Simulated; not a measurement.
# SiH4O4 (orthosilicic acid) at B3LYP/6-31G(d) (spherical functions)

What is the electronic atomisation energy of SiH4O4 (orthosilicic acid) at B3LYP/6-31G* (spherical functions)? 

The results are computed with an electronic-structure code.

59 further runs of the same task are left out: 1 that didn't finish, 58 set aside as unsound or not needed.

### 1 The structure to begin with

The species is SiH4O4 (9 atoms), meant as a singlet with charge 0. As SMILES, `O[Si](O)(O)O`. Geometry: relaxed at PBE0-D4/def2-TZVP. This is one conformer, not always the lowest.

Bond lengths: O1–Si2 1.631 Å, Si2–O3 1.631 Å, Si2–O4 1.631 Å, Si2–O5 1.631 Å, O1–H6 0.958 Å, O3–H7 0.958 Å, O4–H8 0.958 Å, O5–H9 0.958 Å. Angles: O1–Si2–O3 106.4°, O1–Si2–O4 115.8°, O1–Si2–O5 106.4°, O3–Si2–O4 106.4°, O3–Si2–O5 115.8°, O4–Si2–O5 106.4°, Si2–O1–H6 116.6°, Si2–O3–H7 116.6°, Si2–O4–H8 116.6°, Si2–O5–H9 116.6°.

### 2 A single-point energy at B3LYP/6-31G(d) (spherical functions)

input.yaml

```yaml
crystal:
  periodic: [false, false, false]
  atoms:
    - {symbol: O, position_ang: [-0.969050, 0.776350, -1.057560]}
    - {symbol: Si, position_ang: [0.000010, 0.000030, -0.000040]}
    - {symbol: O, position_ang: [1.527610, 0.433680, -0.372150]}
    - {symbol: O, position_ang: [-0.043140, -1.629280, -0.059900]}
    - {symbol: O, position_ang: [-0.515400, 0.419370, 1.489460]}
    - {symbol: H, position_ang: [-0.639460, 0.869750, -1.952330]}
    - {symbol: H, position_ang: [2.226280, -0.135170, -0.046190]}
    - {symbol: H, position_ang: [-0.768040, -2.056130, 0.398680]}
    - {symbol: H, position_ang: [-0.818790, 1.321420, 1.600040]}
basis:
  gaussian:
    orbitals: 6-31G_st_-spherical.json
hamiltonian:
  xc: {name: B3LYP}
accuracy: high
output: {orbitals: {seedname: orbitals}}
```

The basis set 6-31G* is read from a file made from the Basis Set Exchange's data (not shown).

Launch:

```console
dft run input.yaml --threads 1 --pin off --max-ram 3480MiB --events-out events.jsonl --progress --plain --runs-dir runs
```

Standard output:

```text
Warning: RAYON_NUM_THREADS=1 ignored (pool sized by the plan → 1); use --threads N
Functional definition: B3LYP
  name "B3LYP"
  parameter a0 = 0.2
  parameter ax = 0.72
  parameter ac = 0.81
  exchange = (1 - a0 - ax)*slater_x + ax*b88_x + a0*exact_x
  correlation = (1 - ac)*vwn_rpa_c + ac*lyp_c
1835 factors; integrals over basis functions are off by at most 3.9e-9 eV
mean field evaluation 1: about -16121.1420 eV, gradient 9.2e1 eV
mean field evaluation 2: about -16106.7709 eV, gradient 1.3e2 eV
mean field evaluation 4: about -16135.0107 eV, gradient 1.3e0 eV
mean field evaluation 8: about -16135.2319 eV, gradient 2.6e-2 eV
mean field evaluation 16: about -16135.2319 eV, gradient 1.7e-6 eV
mean field -16135.23191202 eV, -592.9588359139 hartree, gradient 5.1e-8 eV, S^2 0.000000; 0 other end points of the search recorded, 0 dependent functions left out
reference -16135.23194974 eV, -592.9588373001 hartree; 25, 25 occupied and 57, 57 virtual orbitals, 1835 factors
Total energy: -16135.23194974 eV, -592.9588373001 hartree
```

Run time: 4.2 s. Hardware: 1 thread of Intel Xeon 6975P-C (Granite Rapids), shared host; peak memory 0.28 GiB.

### 3 The H atom at the same level

molecule.yaml

```yaml
crystal:
  periodic: [false, false, false]
  atoms:
    - {symbol: H, position_ang: [0.000000, 0.000000, 0.000000]}
basis:
  gaussian: {orbitals: "6-31G*"}
magnetization: {spin_polarized: true, initial_magnetization: 1}
hamiltonian: {xc: {name: B3LYP}}
accuracy: high
```

Launch:

```console
dft run molecule.yaml --threads 1 --pin off --max-ram 3480MiB --events-out events.jsonl --progress --plain --runs-dir runs
```

Standard output:

```text
Warning: RAYON_NUM_THREADS=1 ignored (pool sized by the plan → 1); use --threads N
Functional definition: B3LYP
  name "B3LYP"
  parameter a0 = 0.2
  parameter ax = 0.72
  parameter ac = 0.81
  exchange = (1 - a0 - ax)*slater_x + ax*b88_x + a0*exact_x
  correlation = (1 - ac)*vwn_rpa_c + ac*lyp_c
3 factors; integrals over basis functions are off by at most 5.4e-10 eV
mean field evaluation 1: about -13.6135 eV, gradient 2.1e-1 eV
mean field evaluation 2: about -13.6127 eV, gradient 2.0e-1 eV
mean field evaluation 4: about -13.6131 eV, gradient 4.2e-7 eV
mean field evaluation 8: about -13.6131 eV, gradient 8.0e-10 eV
mean field -13.61309805 eV, -0.5002721262 hartree, gradient 8.6e-9 eV, S^2 0.750000; 0 other end points of the search recorded, 0 dependent functions left out
reference -13.61311596 eV, -0.5002727842 hartree; 1, 0 occupied and 1, 2 virtual orbitals, 3 factors
Total energy: -13.61311596 eV, -0.5002727842 hartree
```

Run time: 0.08 s. Hardware: 1 thread of Intel Xeon 6975P-C (Granite Rapids), shared host.

### 4 The O atom at the same level

in.yaml

```yaml
crystal:
  periodic: [false, false, false]
  atoms:
    - {symbol: O, position_ang: [0.000000, 0.000000, 0.000000]}
basis:
  gaussian:
    orbitals: 6-31G_st_-spherical.json
total_charge: 0
magnetization:
  spin_polarized: true
  initial_magnetization: 2
hamiltonian:
  xc: {name: B3LYP}
accuracy: high
```

The basis set 6-31G* is read from a file made from the Basis Set Exchange's data (not shown).

Run the same way, it converges to -75.05940 Eh (log not shown).

### 5 The Si atom

job.yaml

```yaml
crystal:
  periodic: [false, false, false]
  atoms:
    - symbol: Si
      position_ang: [0.000000, 0.000000, 0.000000]
basis:
  gaussian:
    orbitals: 6-31G_st_-spherical.json
magnetization:
  spin_polarized: true
  initial_magnetization: 2
hamiltonian:
  xc: {name: B3LYP}
accuracy: high
```

The basis set 6-31G* is read from a file made from the Basis Set Exchange's data (not shown).

Run the same way, it converges to -289.36979 Eh (log not shown).

### 6 Summary of results

Level: B3LYP/6-31G* (spherical functions).

| quantity | value |
| --- | --- |
| molecule: total energy | -592.95884 Eh |
| molecule: HOMO energy | -8.40 eV |
| molecule: LUMO energy | 0.93 eV |
| molecule: HOMO–LUMO gap | 9.33 eV |
| H atom: total energy | -0.50027 Eh |
| H atom: ⟨S²⟩ | 0.750 |
| O atom: total energy | -75.05940 Eh |
| O atom: ⟨S²⟩ | 2.002 |
| Si atom: total energy | -289.36979 Eh |
| Si atom: ⟨S²⟩ | 2.002 |
| electronic atomisation energy | 36.745 eV |

**Reading.** Taking the molecule apart into free atoms costs 36.74 eV (3545 kJ/mol), before zero-point energy and without spin-orbit coupling.
